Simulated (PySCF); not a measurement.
**CH5O2PSi (SMILES O=CO[SiH2]P): levels of theory compared**

We compute a comparison of 5 runs (HF/3-21G, HF/def2-SVP, B3LYP/6-31G, MP2/def2-SVP, CCSD(T)/6-31G**) of CH5O2PSi. Input form: a Python script.

The calculation is run with PySCF 2.14.0.

**1. The molecule**

CH5O2PSi: 10 atoms, total charge 0, spin state singlet. As SMILES, `O=CO[SiH2]P`. The shape is that of a GFN2-xTB optimisation. This is one conformer, not always the lowest.

Bond lengths: O1–C2 1.197 Å, C2–O3 1.301 Å, O3–Si4 1.686 Å, Si4–P5 2.220 Å, C2–H6 1.105 Å, Si4–H7 1.460 Å, Si4–H8 1.463 Å, P5–H9 1.385 Å, P5–H10 1.395 Å. Some angles: O1–C2–O3 126.1°, C2–O3–Si4 124.4°, O3–Si4–P5 106.8°, O1–C2–H6 122.6°, O3–C2–H6 111.3°, O3–Si4–H7 101.3°, O3–Si4–H8 100.2°, P5–Si4–H7 111.8°, P5–Si4–H8 121.7°, Si4–P5–H9 96.8°.

**2. Energy and gradient at HF/3-21G (run 1)**

Contents of job.py:

```python
# O=CO[SiH2]P
from pyscf import gto

mol = gto.M(
    atom='''
O        0.737150       0.735040       1.621300
C        0.281920      -0.362340       1.770860
O       -0.289580      -1.087170       0.854020
Si      -0.566290      -0.576220      -0.728830
P        0.054660       1.552310      -0.835160
H        0.311190      -0.892280       2.740570
H       -2.015990      -0.723160      -0.826360
H        0.143810      -1.621750      -1.465290
H        1.418780       1.322300      -0.911070
H       -0.075660       1.653260      -2.220050
''',
    verbose=3,
    basis='3-21g',
    spin=0,
    charge=0,
    max_memory=1860,
)

myscf = mol.RHF()
myscf.conv_tol = 1e-10
myscf.kernel()
if not myscf.converged:
    myscf = myscf.newton().run(myscf.mo_coeff, myscf.mo_occ)

etot = myscf.e_tot
print('E = %.10f Eh' % etot)
grad = myscf.nuc_grad_method().kernel()
dip = myscf.dip_moment()
pop, q = myscf.mulliken_pop()
```

Launch:

```
$ OMP_NUM_THREADS=1 python job.py
```

The log of the run:

```text
converged SCF energy = -815.852889133843
[... 9 lines left out ...]
Dipole moment(X, Y, Z, Debye): -0.21048, -2.08507, -1.32049
[... 74 lines left out ...]
charge of    9H =     -0.08517
```

It took 2.8 s on 1 thread of Intel Xeon at 2.70GHz, shared host; peak memory 0.13 GiB.

**3. Energy and forces at HF/def2-SVP (run 2)**

Contents of input.py:

```python
import pyscf.grad
from pyscf import gto, scf

mol = gto.M(
    atom=[
    ('O', (0.737150, 0.735040, 1.621300)),
    ('C', (0.281920, -0.362340, 1.770860)),
    ('O', (-0.289580, -1.087170, 0.854020)),
    ('Si', (-0.566290, -0.576220, -0.728830)),
    ('P', (0.054660, 1.552310, -0.835160)),
    ('H', (0.311190, -0.892280, 2.740570)),
    ('H', (-2.015990, -0.723160, -0.826360)),
    ('H', (0.143810, -1.621750, -1.465290)),
    ('H', (1.418780, 1.322300, -0.911070)),
    ('H', (-0.075660, 1.653260, -2.220050)),
],
    max_memory=1860,
    verbose=4,
    spin=0,
    charge=0,
    basis='def2-svp',
)

calc0 = scf.RHF(mol)
calc0.conv_tol = 1e-10
calc0.kernel()
if not calc0.converged:
    calc0 = calc0.newton().run(calc0.mo_coeff, calc0.mo_occ)

e_final = calc0.e_tot
print('E(%s) = %.9f' % ('HF', e_final))
grad = calc0.Gradients().kernel()
calc0.analyze()
```

Launch:

```
$ OMP_NUM_THREADS=1 python input.py
```

The log of the run:

```text
PySCF version 2.14.0

[... 97 lines left out ...]
MO #8   energy= -5.3770343142261   occ= 2
[... 18 lines left out ...]
MO #27  energy= -0.44509354864863  occ= 2
[... 18 lines left out ...]
MO #46  energy= 0.639198750360007  occ= 0
[... 18 lines left out ...]
MO #65  energy= 1.26697535346735   occ= 0
[... 18 lines left out ...]
MO #84  energy= 2.01376335598855   occ= 0
[... 18 lines left out ...]
MO #103 energy= 4.06510794642211   occ= 0
[... 116 lines left out ...]
Dipole moment(X, Y, Z, Debye): -0.37838, -1.92721, -0.89478
```

Run time: 11 s. Hardware: 1 thread of Intel Xeon at 2.70GHz, shared host; peak memory 0.23 GiB.

**4. Energy and forces at B3LYP/6-31G (run 3)**

Contents of job.py:

```python
from pyscf import gto, dft

mol = gto.Mole()
mol.atom = '''
O      0.737150     0.735040     1.621300
C      0.281920    -0.362340     1.770860
O     -0.289580    -1.087170     0.854020
Si    -0.566290    -0.576220    -0.728830
P      0.054660     1.552310    -0.835160
H      0.311190    -0.892280     2.740570
H     -2.015990    -0.723160    -0.826360
H      0.143810    -1.621750    -1.465290
H      1.418780     1.322300    -0.911070
H     -0.075660     1.653260    -2.220050
'''
mol.max_memory = 1860
mol.verbose = 4
mol.charge = 0
mol.basis = '6-31g'
mol.build()

ks = dft.RKS(mol, xc='b3lyp')
ks.grids.level = 5
ks.conv_tol = 1e-10
ks.kernel()
if not ks.converged:
    ks = ks.newton().run(ks.mo_coeff, ks.mo_occ)

e_tot = ks.e_tot
print(f'total energy: {e_tot:.8f} hartree')
grad = ks.nuc_grad_method().kernel()
ks.analyze()
```

Launch:

```
$ OMP_NUM_THREADS=1 python job.py
```

The log of the run:

```text
PySCF version 2.14.0

[... 98 lines left out ...]
Two-electron Energy =                  603.245217925017982
[... 14 lines left out ...]
MO #11  energy= -3.70786591155242  occ= 2
[... 12 lines left out ...]
MO #24  energy= -0.381786819455777 occ= 2
[... 12 lines left out ...]
MO #37  energy= 0.176737073395446  occ= 0
[... 12 lines left out ...]
MO #50  energy= 0.756386804956451  occ= 0
[... 12 lines left out ...]
MO #63  energy= 1.74284812993555   occ= 0
[... 76 lines left out ...]
Dipole moment(X, Y, Z, Debye): -0.18714, -1.68209, -1.74300
```

Wall time 45 s (1 thread of Intel Xeon at 2.70GHz, shared host); peak memory 0.63 GiB.

Run 4 isn't shown in full; the table further down has it.

**5. A single-point energy at CCSD(T)/6-31G(d,p) (spherical functions) (run 5)**

Contents of run.py:

```python
# O=CO[SiH2]P
from pyscf import gto, cc

system = gto.M(
    atom=[
    ('O', (0.737150, 0.735040, 1.621300)),
    ('C', (0.281920, -0.362340, 1.770860)),
    ('O', (-0.289580, -1.087170, 0.854020)),
    ('Si', (-0.566290, -0.576220, -0.728830)),
    ('P', (0.054660, 1.552310, -0.835160)),
    ('H', (0.311190, -0.892280, 2.740570)),
    ('H', (-2.015990, -0.723160, -0.826360)),
    ('H', (0.143810, -1.621750, -1.465290)),
    ('H', (1.418780, 1.322300, -0.911070)),
    ('H', (-0.075660, 1.653260, -2.220050)),
],
    basis='6-31g**',
    verbose=4,
    max_memory=1860,
    charge=0,
)

calc0 = system.RHF()
calc0.conv_tol = 1e-10
calc0.kernel()
if not calc0.converged:
    calc0 = calc0.newton().run(calc0.mo_coeff, calc0.mo_occ)

mycc = cc.CCSD(calc0, frozen=13)
mycc.kernel()
e_t = mycc.ccsd_t()
e_tot = mycc.e_tot + e_t
print('E = %.10f Eh' % e_tot)
calc0.analyze()
```

Launch:

```
$ OMP_NUM_THREADS=1 python run.py
```

The log of the run:

```text
PySCF version 2.14.0

[... 114 lines left out ...]
MO #8   energy= -5.36878966768666  occ= 2
[... 18 lines left out ...]
MO #27  energy= -0.442891291889773 occ= 2
[... 18 lines left out ...]
MO #46  energy= 0.661752419967556  occ= 0
[... 18 lines left out ...]
MO #65  energy= 1.34143173053946   occ= 0
[... 18 lines left out ...]
MO #84  energy= 2.37100846212296   occ= 0
[... 18 lines left out ...]
MO #103 energy= 3.81303457789557   occ= 0
[... 116 lines left out ...]
Dipole moment(X, Y, Z, Debye): -0.40211, -2.04243, -0.95011
```

Wall time 59 s (1 thread of Intel Xeon at 2.70GHz, shared host); peak memory 0.69 GiB.

**6. Overview of the runs**

```tsv
run	level	integration grid	frozen core orbitals	energy (Eh)	dipole moment (D) of the reference	HOMO energy (eV)	LUMO energy (eV)	wall time
1	HF/3-21G	–	–	-815.852889	2.48	-10.00	3.31	2.8 s
2	HF/def2-SVP	–	–	-819.866311	2.16	-9.99	3.52	11 s
3	B3LYP/6-31G	5	–	-822.277453	2.43	-7.03	-0.30	45 s
4	MP2/def2-SVP	–	13	-820.572990	2.16	-9.99	3.52	23 s
5	CCSD(T)/6-31G** (spherical functions)	–	13	-820.928344	2.29	-9.93	3.21	59 s
```

**7. What came out**

| quantity | value |
| --- | --- |
| run 5: total energy | -820.92834 Eh |
| run 5: dipole moment (Hartree–Fock density) | 2.29 D |
| run 5: HOMO energy (Hartree–Fock orbitals) | -9.93 eV |
| run 5: LUMO energy (Hartree–Fock orbitals) | 3.21 eV |
| run 5: HOMO–LUMO gap (Hartree–Fock orbitals) | 13.14 eV |
| run 5: correlation energy (13 core orbitals frozen) | -747.5 mEh |
| run 5: (T) correction | -21.80 mEh |
| run 5: T1 diagnostic | 0.016 |

What this shows: Over runs 1, 2, 3 the dipole moment (its size) runs from 2.16 D (HF/def2-SVP) to 2.48 D (HF/3-21G). Over runs 1, 2, 3 the HOMO–LUMO gap runs from 6.73 eV (B3LYP/6-31G) to 13.51 eV (HF/def2-SVP). The two ends differ in method and basis. All runs together took 2.4 min, the longest 59 s.
